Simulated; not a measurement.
# A workflow on FHIIn (SMILES [F][InH][I])

We compute a single-point energy (singlet FHIIn, CCSD/x2c-SVPall), then a single-point energy (doublet HIIn, UCCSD/x2c-SVPall), then the energy (doublet HIIn, UCCSD/x2c-SVPall), then a single-point energy (doublet F, UCCSD/x2c-SVPall), then the energy (doublet F, UCCSD/x2c-SVPall) of FHIIn and its partners. 

Program for the calculation: unnamed code.

## Step 1: The structure to begin with

The species is FHIIn (4 atoms), typed as a singlet with charge 0. SMILES: `[F][InH][I]`. The shape is that of a PBE0-D4/def2-TZVP optimisation.

Bond lengths: F1–In2 1.945 Å, In2–I3 2.630 Å, In2–H4 1.696 Å. Angles: F1–In2–I3 110.8°, F1–In2–H4 118.7°, I3–In2–H4 130.5°.

## Step 2: The energy at CCSD/x2c-SVPall (sfX2C) (run 1)

File in.yaml:

```yaml
crystal:
  periodic: [false, false, false]
  atoms:
    - {symbol: F, position_ang: [-1.651000, -0.135900, 0.924700]}
    - {symbol: In, position_ang: [-0.066200, 0.157700, -0.163200]}
    - {symbol: I, position_ang: [1.913800, -1.377100, 0.637900]}
    - {symbol: H, position_ang: [-0.141100, 1.295000, -1.419800]}
basis:
  gaussian:
    orbitals: x2c-SVPall.json
correlation:
  method: ccsd
scf:
  omitted_lower_state_checks: [cluster_reference]
```

The basis set x2c-SVPall is read from a file made from the Basis Set Exchange's data (not shown).

On the command line:

```console
$ dft run in.yaml --threads 1 --pin off --max-ram 2610MiB --events-out events.jsonl --progress --plain --runs-dir runs
```

What it wrote:

```text
Warning: RAYON_NUM_THREADS=1 ignored (pool sized by the plan → 1); use --threads N
Functional definition: HF
  name "HF"
  exchange = exact_x
  correlation = 0
these checks for a lower state are left out or cut short: cluster_reference
1195 factors; integrals over basis functions are off by at most 2.9e-4 eV
mean field evaluation 1: about -356192.0572 eV, gradient 3.3e1 eV
mean field evaluation 2: about -356192.0768 eV, gradient 3.3e1 eV
mean field evaluation 4: about -356194.4049 eV, gradient 1.6e0 eV
mean field evaluation 8: about -356194.4219 eV, gradient 1.3e-1 eV
mean field -356194.42200797 eV, -13089.9035715421 hartree, gradient 2.6e-6 eV, S^2 0.000000; 0 other end points of the search recorded, 0 dependent functions left out
37 core orbitals not correlated: weight in the atoms' cores, before any rotation towards them, 1.000 or more for the frozen orbitals, at most 0.000 for the correlated occupied ones
reference -356194.42200797 eV, -13089.9035715421 hartree; 19, 19 occupied and 35, 35 virtual orbitals, 1195 factors
second order -10.35453167 eV of doubles, -0.00000000 eV of singles
cycle   1  -10.49606707 eV  change   -1.4e-1 eV  update   9.5e-2
cycle   2  -10.75044543 eV  change   -2.5e-1 eV  update   3.2e-2
cycle   3  -10.83496179 eV  change   -8.5e-2 eV  update   2.0e-2
cycle   4  -10.83620755 eV  change   -1.2e-3 eV  update   5.1e-3
cycle   5  -10.83238018 eV  change    3.8e-3 eV  update   2.2e-3
cycle   6  -10.83209211 eV  change    2.9e-4 eV  update   6.6e-4
cycle   7  -10.83213450 eV  change   -4.2e-5 eV  update   2.5e-4
cycle   8  -10.83209932 eV  change    3.5e-5 eV  update   8.0e-5
cycle   9  -10.83210558 eV  change   -6.3e-6 eV  update   2.8e-5
Total energy: -356205.25411354 eV, -13090.3016440797 hartree
Relativity: scalar
Checks for a lower state left out: cluster_reference
```

Wall time 6.6 s (1 thread of Arm Neoverse V1, shared host); peak memory 0.23 GiB.

## Step 3: HIIn: a single-point energy at UCCSD/x2c-SVPall (sfX2C) (run 2)

File run.yaml:

```yaml
crystal:
  periodic: [false, false, false]
  atoms:
    - {symbol: In, position_ang: [-0.066200, 0.157700, -0.163200]}
    - {symbol: I, position_ang: [1.913800, -1.377100, 0.637900]}
    - {symbol: H, position_ang: [-0.141100, 1.295000, -1.419800]}
basis:
  gaussian:
    orbitals: x2c-SVPall.json
total_charge: 0
magnetization:
  spin_polarized: true
  initial_magnetization: 1
correlation:
  method: ccsd
scf:
  omitted_lower_state_checks: [cluster_reference]
```

The basis set x2c-SVPall is read from a file made from the Basis Set Exchange's data (not shown).

On the command line:

```console
$ dft run run.yaml --threads 1 --pin off --max-ram 2610MiB --events-out events.jsonl --progress --plain --runs-dir runs
```

What it wrote (excerpt; [...] marks lines left out):

```text
Warning: RAYON_NUM_THREADS=1 ignored (pool sized by the plan → 1); use --threads N
Functional definition: HF
  name "HF"
[...]
1067 factors; integrals over basis functions are off by at most 3.9e-4 eV
[...]
mean field -353487.18619436 eV, -12990.4144904222 hartree, gradient 2.1e-6 eV, S^2 0.761975; 0 other end points of the search recorded, 0 dependent functions left out
36 core orbitals not correlated: weight in the atoms' cores, before any rotation towards them, 1.000 or more for the frozen orbitals, at most 0.000 for the correlated occupied ones
reference -353487.18619436 eV, -12990.4144904222 hartree; 16, 15 occupied and 25, 26 virtual orbitals, 1067 factors
second order -4.82650168 eV of doubles, -0.00000000 eV of singles
cycle   1  -5.17038572 eV  change   -3.4e-1 eV  update   6.6e-2
[...]
cycle  10  -5.37493716 eV  change    2.9e-6 eV  update   1.3e-5
Total energy: -353492.56113151 eV, -12990.6120157194 hartree
Relativity: scalar
Checks for a lower state left out: cluster_reference
```

Wall time 6.6 s (1 thread of Arm Neoverse V1, shared host); peak memory 0.3 GiB.

## Step 4: HIIn among ghost functions: the energy at UCCSD/x2c-SVPall (sfX2C, with ghost functions) (run 3)

File input.yaml:

```yaml
crystal:
  periodic: [false, false, false]
  atoms:
    - {symbol: In, position_ang: [-0.066200, 0.157700, -0.163200]}
    - {symbol: I, position_ang: [1.913800, -1.377100, 0.637900]}
    - {symbol: H, position_ang: [-0.141100, 1.295000, -1.419800]}
basis:
  gaussian:
    orbitals: x2c-SVPall.json
    ghost_atoms: [{symbol: F, position_ang: [-1.651000, -0.135900, 0.924700]}]
magnetization: {spin_polarized: true, initial_magnetization: 1}
correlation: {method: ccsd}
scf: {omitted_lower_state_checks: [cluster_reference]}
```

The basis set x2c-SVPall is read from a file made from the Basis Set Exchange's data (not shown).

On the command line:

```console
$ dft run input.yaml --threads 1 --pin off --max-ram 2610MiB --events-out events.jsonl --progress --plain --runs-dir runs
```

What it wrote (excerpt; [...] marks lines left out):

```text
Warning: RAYON_NUM_THREADS=1 ignored (pool sized by the plan → 1); use --threads N
Functional definition: HF
  name "HF"
[...]
1140 factors; integrals over basis functions are off by at most 6.2e-4 eV
[...]
mean field -353487.22611244 eV, -12990.4159573846 hartree, gradient 5.4e-6 eV, S^2 0.762057; 0 other end points of the search recorded, 0 dependent functions left out
36 core orbitals not correlated: weight in the atoms' cores, before any rotation towards them, 1.000 or more for the frozen orbitals, at most 0.000 for the correlated occupied ones
reference -353487.22611244 eV, -12990.4159573846 hartree; 16, 15 occupied and 39, 40 virtual orbitals, 1140 factors
second order -4.88636637 eV of doubles, -0.00000000 eV of singles
cycle   1  -5.23006347 eV  change   -3.4e-1 eV  update   6.7e-2
[...]
cycle  10  -5.43723045 eV  change    3.7e-6 eV  update   1.4e-5
Total energy: -353492.66334289 eV, -12990.6157719181 hartree
Relativity: scalar
Checks for a lower state left out: cluster_reference
```

Wall time 12 s (1 thread of Arm Neoverse V1, shared host); peak memory 0.35 GiB.

## Step 5: The F atom: the energy at UCCSD/x2c-SVPall (sfX2C) (run 4)

File in.yaml:

```yaml
basis:
  gaussian:
    orbitals: x2c-SVPall.json
crystal:
  periodic: [false, false, false]
  atoms:
    - {symbol: F, position_ang: [-1.651000, -0.135900, 0.924700]}
magnetization:
  spin_polarized: true
  initial_magnetization: 1
correlation:
  method: ccsd
scf:
  omitted_lower_state_checks: [cluster_reference]
```

The basis set x2c-SVPall is read from a file made from the Basis Set Exchange's data (not shown).

On the command line:

```console
$ dft run in.yaml --threads 1 --pin off --max-ram 2610MiB --events-out events.jsonl --progress --plain --runs-dir runs
```

What it wrote (excerpt; [...] marks lines left out):

```text
Warning: RAYON_NUM_THREADS=1 ignored (pool sized by the plan → 1); use --threads N
Functional definition: HF
  name "HF"
[...]
71 factors; integrals over basis functions are off by at most 8.0e-5 eV
[...]
mean field -2703.99650767 eV, -99.3700388221 hartree, gradient 2.3e-6 eV, S^2 0.752405; 3 other end points of the search recorded, 0 dependent functions left out
1 core orbitals not correlated: weight in the atoms' cores, before any rotation towards them, 1.000 or more for the frozen orbitals, at most 0.000 for the correlated occupied ones
reference -2703.99650767 eV, -99.3700388221 hartree; 4, 3 occupied and 9, 10 virtual orbitals, 71 factors
second order -3.76931526 eV of doubles, -0.00000000 eV of singles
cycle   1  -4.01349727 eV  change   -2.4e-1 eV  update   2.1e-2
[...]
cycle   7  -4.07836957 eV  change   -7.9e-7 eV  update   1.9e-6
Total energy: -2708.07487724 eV, -99.5199161394 hartree
Relativity: scalar
Checks for a lower state left out: cluster_reference
```

Wall time 0.2 s (1 thread of Arm Neoverse V1, shared host).

## Step 6: F among ghost functions: a single-point energy at UCCSD/x2c-SVPall (sfX2C, with ghost functions) (run 5)

File job.yaml:

```yaml
crystal:
  periodic: [false, false, false]
  atoms:
    - {symbol: F, position_ang: [-1.651000, -0.135900, 0.924700]}
basis:
  gaussian:
    orbitals: x2c-SVPall.json
    ghost_atoms: [{symbol: In, position_ang: [-0.066200, 0.157700, -0.163200]}, {symbol: I, position_ang: [1.913800, -1.377100, 0.637900]}, {symbol: H, position_ang: [-0.141100, 1.295000, -1.419800]}]
magnetization:
  spin_polarized: true
  initial_magnetization: 1
correlation:
  method: ccsd
scf:
  omitted_lower_state_checks: [cluster_reference]
```

The basis set x2c-SVPall is read from a file made from the Basis Set Exchange's data (not shown).

Run the same way, it converges to -99.52589 Eh (log not shown).

## Step 7: Results

| quantity | value |
| --- | --- |
| run 1, CCSD/x2c-SVPall: total energy | -13090.30164 Eh |
| run 1, CCSD/x2c-SVPall: correlation energy (37 core orbitals frozen) | -398.1 mEh |
| run 1, CCSD/x2c-SVPall: T1 diagnostic | 0.012 |
| HIIn: total energy | -12990.61202 Eh |
| HIIn: correlation energy (36 core orbitals frozen) | -197.5 mEh |
| HIIn: ⟨S²⟩ | 0.762 |
| HIIn: T1 diagnostic | 0.011 |
| HIIn among ghost functions: total energy | -12990.61577 Eh |
| HIIn among ghost functions: correlation energy (36 core orbitals frozen) | -199.8 mEh |
| HIIn among ghost functions: ⟨S²⟩ | 0.762 |
| HIIn among ghost functions: T1 diagnostic | 0.011 |
| F atom: total energy | -99.51992 Eh |
| F atom: correlation energy (1 core orbital frozen) | -149.9 mEh |
| F atom: ⟨S²⟩ | 0.752 |
| F atom: T1 diagnostic | 0.003 |
| F among ghost functions: total energy | -99.52589 Eh |
| F among ghost functions: correlation energy (1 core orbital frozen) | -152.6 mEh |
| F among ghost functions: ⟨S²⟩ | 0.753 |
| F among ghost functions: T1 diagnostic | 0.007 |
| interaction energy of the rigid parts HIIn and F (parts in their own basis) | -4.618 eV |
| interaction energy of the rigid parts HIIn and F (parts in the whole basis, counterpoise) | -4.353 eV |

What this shows: The interaction energy of the rigid parts HIIn and F (parts in their own basis) is −4.62 eV (−446 kJ/mol): the parts attract. The interaction energy of the rigid parts HIIn and F (parts in the whole basis, counterpoise) is −4.35 eV (−100 kcal/mol): the parts attract. The basis-set superposition error is 25.5 kJ/mol.
